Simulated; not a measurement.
# In3Ga9As6P6 interface cell: levels of theory

The task, for In3Ga9As6P6 interface cell: compare levels of theory; the runs are relaxing the atoms and single point.

Method: DFT PBEsol, scalar-relativistic, plane waves, PAW, and further levels as typed in the inputs.

**1. The starting structure**

The structure is tetragonal, space group P-4m2 (No. 115). Conventional cell: a = 3.997 Å, b = 3.997 Å, c = 33.918 Å, α = 90.00°, β = 90.00°, γ = 90.00°. Ga (site symmetry 2mm) has 2 P at 2.45 Å and 2 As at 2.45 Å as nearest neighbours. As (site symmetry 2mm) is surrounded by 4 Ga at 2.45 Å. Ga (site symmetry 2mm) is surrounded by 4 As at 2.45 Å. Around Ga (site symmetry -4m2) lie 4 As at 2.45 Å. P (site symmetry 2mm) is surrounded by 2 In at 2.45 Å and 2 Ga at 2.45 Å. Only part of the 13 independent sites is listed.

As a file:

```
CELL_PARAMETERS angstrom
3.99727 0.00000 0.00000
0.00000 3.99727 0.00000
0.00000 0.00000 33.91800
ATOMIC_POSITIONS crystal
Ga 0.00000 0.00000 0.00000
As 0.50000 0.00000 0.04167
Ga 0.50000 0.50000 0.08333
As 0.00000 0.50000 0.12500
Ga 0.00000 0.00000 0.16667
As 0.50000 0.00000 0.20833
Ga 0.50000 0.50000 0.25000
As 0.00000 0.50000 0.29167
Ga 0.00000 0.00000 0.33333
As 0.50000 0.00000 0.37500
Ga 0.50000 0.50000 0.41667
As 0.00000 0.50000 0.45833
Ga 0.00000 0.00000 0.50000
P 0.50000 0.00000 0.54167
In 0.50000 0.50000 0.58333
P 0.00000 0.50000 0.62500
Ga 0.00000 0.00000 0.66667
P 0.50000 0.00000 0.70833
In 0.50000 0.50000 0.75000
P 0.00000 0.50000 0.79167
Ga 0.00000 0.00000 0.83333
P 0.50000 0.00000 0.87500
In 0.50000 0.50000 0.91667
P 0.00000 0.50000 0.95833
```

**2. Relaxing the atoms: In3Ga9As6P6 interface cell, no spin**

Input file input.yaml:

```yaml
crystal:
  lattice:
    - [3.997274634, 0.0, 0.0]
    - [0.0, 3.997274634, 0.0]
    - [0.0, 0.0, 33.918]
  atoms:
    - { symbol: Ga, position: [0.0, 0.0, 0.0] }
    - { symbol: As, position: [0.5, 0.0, 0.0416666667] }
    - { symbol: Ga, position: [0.5, 0.5, 0.0833333333] }
    - { symbol: As, position: [0.0, 0.5, 0.125] }
    - { symbol: Ga, position: [0.0, 0.0, 0.1666666667] }
    - { symbol: As, position: [0.5, 0.0, 0.2083333333] }
    - { symbol: Ga, position: [0.5, 0.5, 0.25] }
    - { symbol: As, position: [0.0, 0.5, 0.2916666667] }
    - { symbol: Ga, position: [0.0, 0.0, 0.3333333333] }
    - { symbol: As, position: [0.5, 0.0, 0.375] }
    - { symbol: Ga, position: [0.5, 0.5, 0.4166666667] }
    - { symbol: As, position: [0.0, 0.5, 0.4583333333] }
    - { symbol: Ga, position: [0.0, 0.0, 0.5] }
    - { symbol: P, position: [0.5, 0.0, 0.5416666667] }
    - { symbol: In, position: [0.5, 0.5, 0.5833333333] }
    - { symbol: P, position: [0.0, 0.5, 0.625] }
    - { symbol: Ga, position: [0.0, 0.0, 0.6666666667] }
    - { symbol: P, position: [0.5, 0.0, 0.7083333333] }
    - { symbol: In, position: [0.5, 0.5, 0.75] }
    - { symbol: P, position: [0.0, 0.5, 0.7916666667] }
    - { symbol: Ga, position: [0.0, 0.0, 0.8333333333] }
    - { symbol: P, position: [0.5, 0.0, 0.875] }
    - { symbol: In, position: [0.5, 0.5, 0.9166666667] }
    - { symbol: P, position: [0.0, 0.5, 0.9583333333] }
scf:
  occupations: { method: fixed }
  n_extra_bands: 4
output:
  forces: true
  stress: false
  write_density: true
  write_potential: true
  elf: true
  volumetric_format: npy
kpoints:
  mp_grid: { grid: [6, 6, 1] }
hamiltonian:
  xc: pbesol
relax:
  f_tol: 0.01
  max_steps: 120
```

Launch:

```
$ dft run input.yaml --threads 4 --pin off --max-ram 11264MiB --backend cpu --events-out ev --progress --plain --runs-dir out
```

Standard output:

```text
Warning: RAYON_NUM_THREADS=4 ignored (pool sized by the plan → 4); use --threads N
scf.n_extra_bands = 4 over 138 filled bands (N_el = 276.0): the run solves 142 bands
Engine: dft, x86_64-unknown-linux-gnu
Pseudopotentials: kind: paw
Pseudopotential: Ga, paw, valence charge 13, recommended cutoff 420 eV (normal), Ga.paw
Pseudopotential: As, paw, valence charge 15, recommended cutoff 420 eV (normal), As.paw
Pseudopotential: P, paw, valence charge 5, recommended cutoff 420 eV (normal), P.paw
Pseudopotential: In, paw, valence charge 13, recommended cutoff 420 eV (normal), In.paw
Functional definition: PBEsol
  exchange = pbesol_x
  correlation = pbesol_c
Crystal: 24 atoms, lattice volume = 541.949 Å³
Basis set: ecut = 420 eV, 10609 PW (Γ), exchange–correlation on 54×54×480 points (8 copies of the dense FFT grid, shifted against one another)
Bands: 142, of which v1, the nominal top of the filled ones, is band 138 counted from 1 (137 counted from 0)
Symmetry: 8 space group operations
Space group: P-4m2 (ITA 115), of the structure as read, at distance tolerance 8.2e-5 Å
k-points: 10 of 36
Non-local potential: Ga, projectors of the file, l = 0: 2, l = 1: 2, l = 2: 3, l = 3: 1
Non-local potential: As, projectors of the file, l = 0: 2, l = 1: 2, l = 2: 3, l = 3: 1
Non-local potential: P, projectors of the file, l = 0: 2, l = 1: 2, l = 2: 2
Non-local potential: In, projectors of the file, l = 0: 2, l = 1: 2, l = 2: 2, l = 3: 2
PAW form: soft (Blöchl's): semilocal exchange-correlation on the pseudo side does not see the compensation charge
PAW frozen core: Ga, regenerated for the run's functional, and the local potential with it (the file was generated under x = pbe(κ = 0.804, μ = 0.2195149727645171), c = pbe(β = 0.06672455060314922))
PAW frozen core: As, regenerated for the run's functional, and the local potential with it (the file was generated under x = pbe(κ = 0.804, μ = 0.2195149727645171), c = pbe(β = 0.06672455060314922))
PAW frozen core: P, regenerated for the run's functional, and the local potential with it (the file was generated under x = pbe(κ = 0.804, μ = 0.2195149727645171), c = pbe(β = 0.06672455060314922))
PAW frozen core: In, regenerated for the run's functional, and the local potential with it (the file was generated under x = pbe(κ = 0.804, μ = 0.2195149727645171), c = pbe(β = 0.06672455060314922))
PAW one-centre angular grid: Ga, 590 points (default); XC on 64 Gauss nodes
PAW one-centre angular grid: As, 590 points (default); XC on 64 Gauss nodes
PAW one-centre angular grid: P, 110 points (default); XC on 64 Gauss nodes
PAW one-centre angular grid: In, 590 points (default); XC on 64 Gauss nodes
Initial density: superposition of atomic densities (neutral atoms: chi_scale 0, normalization atom), corrected by the library's trained network
Initial wavefunctions: pseudopotential atomic-orbital guess
Functional: x = pbesol(κ = 0.804, μ = 0.12345679012345678), c = pbesol(β = 0.046)
SCF iter   1: F=—  HF=-83590.057596 eV  |F-HF|=—  |Δ(HF+E_count)|=         —  Δρ=4.28e-3  dr2=1.73e-1  ethr=1.77e-3  ⟨swp⟩=5.6  Hψ=5179  notcnv=0  defer=5
preconditioner: auto → Resta (q_TF=auto, 2.438 Å⁻¹)  ε∞=4.6  [insulator: Δε(μ)=0.675 eV  Ē_g=12.376 eV  n_scr=154 (ndim 8)  ℏωp=23.4 eV  f_vac=0.046  ε∞_Penn≈4.6]
SCF iter   2: F=—  HF=-83589.997948 eV  |F-HF|=—  |Δ(HF+E_count)|=   5.96e-2  Δρ=1.97e-3  dr2=3.85e-2  ethr=6.29e-5  ⟨swp⟩=3.7  Hψ=2180  notcnv=0  defer=19
SCF iter   3: F=—  HF=-83589.991605 eV  |F-HF|=—  |Δ(HF+E_count)|=   6.34e-3  Δρ=6.79e-4  dr2=1.53e-2  ethr=1.40e-5  ⟨swp⟩=5.6  Hψ=1943  notcnv=0  defer=20
SCF iter   4: F=—  HF=-83589.990801 eV  |F-HF|=—  |Δ(HF+E_count)|=   8.04e-4  Δρ=3.38e-4  dr2=1.24e-3  ethr=5.54e-6  ⟨swp⟩=4.8  Hψ=1837  notcnv=0  defer=20
SCF iter   5: F=—  HF=-83589.991308 eV  |F-HF|=—  |Δ(HF+E_count)|=   5.07e-4  Δρ=1.30e-4  dr2=1.30e-4  ethr=4.48e-7  ⟨swp⟩=2.7  Hψ=2968  notcnv=0  defer=20
SCF iter   6: F=—  HF=-83589.991370 eV  |F-HF|=—  |Δ(HF+E_count)|=   6.24e-5  Δρ=4.16e-5  dr2=1.13e-5  ethr=4.72e-8  ⟨swp⟩=2.5  Hψ=2808  notcnv=0  defer=20
SCF iter   7: F=-83589.991377 eV  HF=-83589.991378 eV  |F-HF|=1.24e-6  |Δ(HF+E_count)|=   7.86e-6  Δρ=1.79e-5  dr2=1.38e-6  ethr=9.06e-10  ⟨swp⟩=11.0  Hψ=13760  notcnv=0
SCF 1 converged in 7 iterations: F = -83589.991377 eV  dr2 = 1.38e-6
relax step   1: F+E_penalty+E_count = -83589.99137685 eV  Δ(F+E_penalty+E_count) = +0.000e0 eV  max|allowed force component| = 1.578e0 eV/Å  Δτ_max = 0.0000 Å  (7 SCF iters, dr2 threshold 2.50e-6 eV, accepted)
[... 10 lines left out ...]
relax step   2: F+E_penalty+E_count = -83590.54685176 eV  Δ(F+E_penalty+E_count) = -5.555e-1 eV  max|allowed force component| = 1.612e-1 eV/Å  Δτ_max = 0.1667 Å  (5 SCF iters, dr2 threshold 1.00e-4 eV, accepted)
[... 8 lines left out ...]
relax step   3: F+E_penalty+E_count = -83590.55537960 eV  Δ(F+E_penalty+E_count) = -8.528e-3 eV  max|allowed force component| = 1.507e-2 eV/Å  Δτ_max = 0.0360 Å  (6 SCF iters, dr2 threshold 1.62e-6 eV, accepted)
[... 8 lines left out ...]
relax step   4: F+E_penalty+E_count = -83590.55543063 eV  Δ(F+E_penalty+E_count) = -5.103e-5 eV  max|allowed force component| = 2.293e-3 eV/Å  Δτ_max = 0.0022 Å  (5 SCF iters, accepted)
NSCF: frozen V_eff on 10 k-points
the band table was solved once a step of the walk had ended and its energy, with any forces and stress, was formed, with the checks that follow a solve (5503 applications of the Hamiltonian). They found nothing against the state; the energy, forces and stress were not computed again (output.eigenvalues in the input reference)
SCF converged after 5 iterations
Free energy (F): -83590.555431 eV
Harris-Foulkes:  -83590.555431 eV  (|F-HF|=1.86e-8)
Internal energy: -83590.555431 eV  (E = F + TS)
E sigma→0 (E₀):  -83590.555431 eV
Fermi energy:    7.608329 eV
--- Per-component energies (eV) ---
  E_band       = -2255.483954
  E_kinetic    = 2816.117867
  E_local      = -64689.215720  (includes V_loc(G=0)·N_el)
  E_nonlocal   = 1135.592389
  E_hartree    = 31710.973023
  E_xc         = -2094.854035
  E_vxc        = -1662.236302  (∫ρ·V_xc dr)
  E_paw        = -43885.730693  (= ΣΔE_a)
  E_vpaw       = -3277.682480  (= ΣTr[D̂ρ^β])
  E_aug_tail   = -0.001017  (compensation charges beyond the density's cutoff)
  E_ewald      = -8597.986900
  E_core_change = 14.549656  (= ΣΔE_core)
  E_smearing   = -0.000000  (= −TS)
  E_closure    = 0.000000  (closes the sum)
  Σ components = -83590.555431   (vs F -83590.555431, Δ=0.00e0)
--- Forces (eV/Å), atoms counted from 1 ---
  atom   1  Ga     0.00000000     0.00000000    -0.00229335
  atom   2  As    -0.00000000     0.00000000     0.00211714
  atom   3  Ga     0.00000000    -0.00000000    -0.00151693
  atom   4  As    -0.00000000     0.00000000     0.00070789
  atom   5  Ga     0.00000000     0.00000000     0.00009055
  atom   6  As    -0.00000000     0.00000000     0.00004979
  atom   7  Ga     0.00000000     0.00000000    -0.00000000
  atom   8  As    -0.00000000     0.00000000    -0.00004979
  atom   9  Ga     0.00000000     0.00000000    -0.00009055
  atom  10  As    -0.00000000     0.00000000    -0.00070789
  atom  11  Ga     0.00000000    -0.00000000     0.00151693
  atom  12  As    -0.00000000     0.00000000    -0.00211714
  atom  13  Ga     0.00000000    -0.00000000     0.00229335
  atom  14  P     -0.00000000    -0.00000000    -0.00170005
  atom  15  In     0.00000000     0.00000000     0.00063479
  atom  16  P     -0.00000000    -0.00000000    -0.00033320
  atom  17  Ga     0.00000000    -0.00000000    -0.00015447
  atom  18  P     -0.00000000    -0.00000000    -0.00065857
  atom  19  In     0.00000000     0.00000000    -0.00000000
  atom  20  P     -0.00000000     0.00000000     0.00065857
  atom  21  Ga     0.00000000    -0.00000000     0.00015447
  atom  22  P     -0.00000000     0.00000000     0.00033320
  atom  23  In     0.00000000    -0.00000000    -0.00063479
  atom  24  P     -0.00000000     0.00000000     0.00170005
  max |Σ_I F_I| component: 4.83e-16 eV/Å
--- Band table (eV; the first three rows and the last of 10) ---
  k-point 0: bands = ["-27.4872", "-27.4872", "-27.4868", "-27.4868", "-27.4863", "-27.4862", "-27.4862", "-27.4862", "-27.4859", "-27.4857", "-27.4857", "-27.4856", "-27.4785", "-27.4784", "-27.4782", "-27.4780", "-27.4767", "-27.4767", "-27.4756", "-27.4756", "-27.4753", "-27.4753", "-27.4753", "-27.4751", "-27.4748", "-27.4745", "-27.4680", "-27.4680", "-27.4642", "-27.4642", "-7.2777", "-7.2739", "-7.2376", "-7.2371", "-7.2120", "-7.1974", "-7.1974", "-7.1960", "-7.1960", "-7.1906", "-7.1639", "-7.1567", "-7.1560", "-7.1454", "-7.1454", "-7.1428", "-7.1428", "-7.1366", "-7.1152", "-7.1104", "-7.1102", "-7.1045", "-7.1045", "-7.1009", "-7.1009", "-7.0946", "-7.0946", "-7.0820", "-7.0820", "-7.0698", "-7.0698", "-7.0673", "-7.0673", "-7.0611", "-7.0611", "-7.0534", "-7.0477", "-7.0407", "-7.0343", "-7.0302", "-7.0263", "-7.0240", "-7.0210", "-7.0178", "-7.0154", "-6.8844", "-6.8743", "-6.8649", "-6.7036", "-6.7036", "-6.7020", "-6.7020", "-6.6999", "-6.6999", "-6.6236", "-6.6221", "-6.6197", "-6.5846", "-6.5846", "-6.5838", "-5.0303", "-4.8653", "-4.6488", "-4.4639", "-4.3518", "-4.0178", "-3.7917", "-3.2397", "-3.2121", "-2.6835", "-2.5111", "-2.0928", "0.9477", "1.4209", "1.4433", "2.4582", "2.4605", "3.7054", "3.7118", "4.8357", "4.8357", "4.9662", "4.9662", "5.0327", "5.0327", "5.0397", "5.0449", "5.2630", "5.2630", "5.3429", "5.3429", "5.7417", "5.7417", "6.0607", "6.0607", "6.3934", "6.4017", "6.5924", "6.5924", "6.6221", "6.6221", "7.2027", "7.2027", "7.2709", "7.2709", "7.4802", "7.6083", "7.6083", "8.2428", "8.9279", "8.9830", "9.0061"]
[... 3 lines left out ...]
--- Relaxed structure (4 steps of the walk, 4 accepted, 0 SCFs on fresh bases) ---
  F+E_penalty+E_count = -83590.55543063 eV   max|allowed force component| = 2.293e-3 eV/Å
  atoms:
    - { symbol: Ga, position: [-1.1977258729417473e-19, -1.6542169555942275e-33, 0.000508558531613053] }
    - { symbol: As, position: [0.49999999999999994, -1.6542169555942275e-33, 0.042108956614363154] }
    - { symbol: Ga, position: [0.49999999999999994, 0.49999999999999994, 0.08363084234333991] }
    - { symbol: As, position: [-5.478073126558575e-20, 0.49999999999999994, 0.1252326008720567] }
    - { symbol: Ga, position: [-3.528314711724593e-20, -1.1242251154523876e-34, 0.1668164801581042] }
    - { symbol: As, position: [0.49999999999999994, -1.1242251154523876e-34, 0.20840791816831764] }
    - { symbol: Ga, position: [0.49999999999999994, 0.49999999999999994, 0.25] }
    - { symbol: As, position: [1.756577089181036e-20, 0.49999999999999994, 0.2915920818316824] }
    - { symbol: Ga, position: [3.5283147117219054e-20, -1.1242251154523876e-34, 0.3331835198418958] }
    - { symbol: As, position: [0.49999999999999994, -1.1242251154523876e-34, 0.3747673991279433] }
    - { symbol: Ga, position: [0.49999999999999994, 0.49999999999999994, 0.41636915765666016] }
    - { symbol: As, position: [1.041654088652537e-19, 0.49999999999999994, 0.45789104338563685] }
    - { symbol: Ga, position: [1.1977258729416248e-19, -1.1242251154523876e-34, 0.499491441468387] }
    - { symbol: P, position: [0.49999999999999994, 1.0439233214915027e-33, 0.5376825097966174] }
    - { symbol: In, position: [0.49999999999999994, 0.49999999999999994, 0.58304623875963] }
    - { symbol: P, position: [-7.832097636195099e-19, 0.49999999999999994, 0.6283255356365736] }
    - { symbol: Ga, position: [3.249000105875655e-20, 2.9711663765527383e-33, 0.6665287130362794] }
    - { symbol: P, position: [0.49999999999999994, -1.1242251154523876e-34, 0.7047245540730658] }
    - { symbol: In, position: [0.49999999999999994, 0.49999999999999994, 0.75] }
    - { symbol: P, position: [-8.499175573997186e-19, 0.49999999999999994, 0.7952754459269343] }
    - { symbol: Ga, position: [-3.249000105871173e-20, -1.1242251154523876e-34, 0.8334712869637207] }
    - { symbol: P, position: [0.49999999999999994, -1.1242251154523876e-34, 0.8716744643634265] }
    - { symbol: In, position: [0.49999999999999994, 0.49999999999999994, 0.9169537612403701] }
    - { symbol: P, position: [-9.38324206243268e-19, 0.49999999999999994, 0.9623174902033826] }
```

It took 67 s on 4 threads of AMD EPYC 7R13 (Zen 3), shared host; peak memory 2.3 GiB.

The steps of the relaxation:

| step | E - E(step 1) (eV/cell) | largest force component (eV/Å) |
| --- | --- | --- |
| 1 | 0.0000 | 1.5777 |
| 2 | -0.5555 | 0.1612 |
| 3 | -0.5640 | 0.0151 |
| 4 | -0.5641 | 0.0023 |

Step 1 is the start.

Density in a lattice plane of the grid's cell (edges 4.00 and 33.92 Å, at 0.500 of the third edge), which holds Ga and As and In and P.

Ten even steps from ' ' (0.02 e/Å³) to '@' (46.75 e/Å³):
```
            
            
            
            
      ::    
            
            
            
            
            
==          
            
            
==          
      @@    
            
            
            
            
            
```
Columns run along the first of these edges and rows up along the second, over one cell in 6 and 20 even steps from the bottom left corner. Atoms in the plane (fractional): Ga at (0.50, 0.08), As at (1.00, 0.13), Ga at (0.50, 0.25), As at (0.00, 0.29), Ga at (0.50, 0.42), As at (0.00, 0.46), In at (0.50, 0.58), P at (1.00, 0.63), In at (0.50, 0.75), P at (1.00, 0.80), In at (0.50, 0.92), P at (1.00, 0.96).

ELF in the same plane.

Ten even steps from ' ' (0.00) to '@' (0.89):
```
::@@++::++@@
  ::--..--::
..          
  ##**..**##
==--..  ..--
    ......  
%%%%--  --%%
%%%%::..::%%
  ..::::::..
++--      --
::####--####
..::::..::::
..          
..**++..++**
++++::::::++
      ..    
##**::  ::**
##%%--..--%%
    ::--::  
**==      ==
```
Columns run along the first of these edges and rows up along the second, over one cell in 6 and 20 even steps from the bottom left corner. Atoms in the plane (fractional): Ga at (0.50, 0.08), As at (1.00, 0.13), Ga at (0.50, 0.25), As at (0.00, 0.29), Ga at (0.50, 0.42), As at (0.00, 0.46), In at (0.50, 0.58), P at (1.00, 0.63), In at (0.50, 0.75), P at (1.00, 0.80), In at (0.50, 0.92), P at (1.00, 0.96).

Both are smooth fields of the valence electrons: close to the nuclei they are not physical.

Maxima of ELF outside the ion cores: 0.90 on the P–Ga line, 0.9 Å from P; 0.90 on the P–In line, 0.8 Å from P; 0.90 in the shell around P, 0.8 Å from P.

**3. Single point: LDA**

It takes the final geometry of step 2.

Input file input.yaml:

```yaml
crystal:
  lattice:
    - [3.997274634, 0.0, 0.0]
    - [0.0, 3.997274634, 0.0]
    - [0.0, 0.0, 33.918]
  atoms:
    - { symbol: Ga, position: [0.0, 0.0, 0.0005085585] }
    - { symbol: As, position: [0.5, 0.0, 0.0421089566] }
    - { symbol: Ga, position: [0.5, 0.5, 0.0836308423] }
    - { symbol: As, position: [0.0, 0.5, 0.1252326009] }
    - { symbol: Ga, position: [0.0, 0.0, 0.1668164802] }
    - { symbol: As, position: [0.5, 0.0, 0.2084079182] }
    - { symbol: Ga, position: [0.5, 0.5, 0.25] }
    - { symbol: As, position: [0.0, 0.5, 0.2915920818] }
    - { symbol: Ga, position: [0.0, 0.0, 0.3331835198] }
    - { symbol: As, position: [0.5, 0.0, 0.3747673991] }
    - { symbol: Ga, position: [0.5, 0.5, 0.4163691577] }
    - { symbol: As, position: [0.0, 0.5, 0.4578910434] }
    - { symbol: Ga, position: [0.0, 0.0, 0.4994914415] }
    - { symbol: P, position: [0.5, 0.0, 0.5376825098] }
    - { symbol: In, position: [0.5, 0.5, 0.5830462388] }
    - { symbol: P, position: [0.0, 0.5, 0.6283255356] }
    - { symbol: Ga, position: [0.0, 0.0, 0.666528713] }
    - { symbol: P, position: [0.5, 0.0, 0.7047245541] }
    - { symbol: In, position: [0.5, 0.5, 0.75] }
    - { symbol: P, position: [0.0, 0.5, 0.7952754459] }
    - { symbol: Ga, position: [0.0, 0.0, 0.833471287] }
    - { symbol: P, position: [0.5, 0.0, 0.8716744644] }
    - { symbol: In, position: [0.5, 0.5, 0.9169537612] }
    - { symbol: P, position: [0.0, 0.5, 0.9623174902] }
scf:
  occupations: { method: fixed }
  n_extra_bands: 4
output: {}
kpoints:
  mp_grid: { grid: [6, 6, 1] }
hamiltonian:
  xc: lda
```

Launch:

```
$ dft run input.yaml --threads 4 --pin off --max-ram 11264MiB --backend cpu --events-out ev --progress --plain --runs-dir out
```

Standard output (excerpt; [...] marks lines left out):

```text
Warning: RAYON_NUM_THREADS=4 ignored (pool sized by the plan → 4); use --threads N
scf.n_extra_bands = 4 over 138 filled bands (N_el = 276.0): the run solves 142 bands
[...]
[... 5 set-up lines as earlier in the session ...]
Functional definition: SPW92
[...]
Crystal: 24 atoms, lattice volume = 541.949 Å³
Basis set: ecut = 420 eV, 10609 PW (Γ)
Bands: 142, of which v1, the nominal top of the filled ones, is band 138 counted from 1 (137 counted from 0)
[... 2 set-up lines as earlier in the session ...]
k-points: 10 of 36
[...]
SCF iter   1: F=—  HF=-82739.366267 eV  |F-HF|=—  |Δ(HF+E_count)|=         —  Δρ=6.49e-3  dr2=2.22e-1  ethr=1.77e-3  ⟨swp⟩=5.6  Hψ=5187  notcnv=0  defer=5
[...]
SCF iter   9: F=-82739.286783 eV  HF=-82739.286783 eV  |F-HF|=2.85e-9  |Δ(HF+E_count)|=   5.76e-9  Δρ=1.54e-6  dr2=1.60e-8  ethr=3.62e-11  ⟨swp⟩=3.0  Hψ=4211  notcnv=0
[...]
SCF converged after 9 iterations
Free energy (F): -82739.286783 eV
[...]
E sigma→0 (E₀):  -82739.286783 eV
Fermi energy:    7.438563 eV
[...]
```

It took 16 s on 4 threads of AMD EPYC 7R13 (Zen 3), shared host; peak memory 2.1 GiB.

**4. Single point: PBE**

It takes the final geometry of step 2.

input.yaml: that of step 3 with these lines changed.

```diff
@@ -37,2 +37,2 @@
 hamiltonian:
-  xc: lda
+  xc: pbe
```

Launch:

```
$ dft run input.yaml --threads 4 --pin off --max-ram 11264MiB --backend cpu --events-out ev --progress --plain --runs-dir out
```

Standard output (excerpt; [...] marks lines left out):

```text
Warning: RAYON_NUM_THREADS=4 ignored (pool sized by the plan → 4); use --threads N
scf.n_extra_bands = 4 over 138 filled bands (N_el = 276.0): the run solves 142 bands
[...]
[... 5 set-up lines as earlier in the session ...]
Functional definition: PBE
[...]
Crystal: 24 atoms, lattice volume = 541.949 Å³
Basis set: ecut = 420 eV, 10609 PW (Γ)
Bands: 142, of which v1, the nominal top of the filled ones, is band 138 counted from 1 (137 counted from 0)
[... 2 set-up lines as earlier in the session ...]
k-points: 10 of 36
[...]
SCF iter   1: F=—  HF=-84519.268226 eV  |F-HF|=—  |Δ(HF+E_count)|=         —  Δρ=1.50e-3  dr2=3.00e-2  ethr=1.77e-3  ⟨swp⟩=5.6  Hψ=5104  notcnv=0  defer=3
[...]
SCF iter   8: F=-84519.242535 eV  HF=-84519.242535 eV  |F-HF|=2.78e-8  |Δ(HF+E_count)|=   7.40e-7  Δρ=3.30e-6  dr2=9.60e-8  ethr=3.62e-11  ⟨swp⟩=3.6  Hψ=4435  notcnv=0
[...]
SCF converged after 8 iterations
Free energy (F): -84519.242535 eV
[...]
E sigma→0 (E₀):  -84519.242535 eV
Fermi energy:    7.728560 eV
[...]
```

Wall time 15 s (4 threads of AMD EPYC 7R13 (Zen 3), shared host); peak memory 2 GiB.

(Continued in part 2 of 2.)
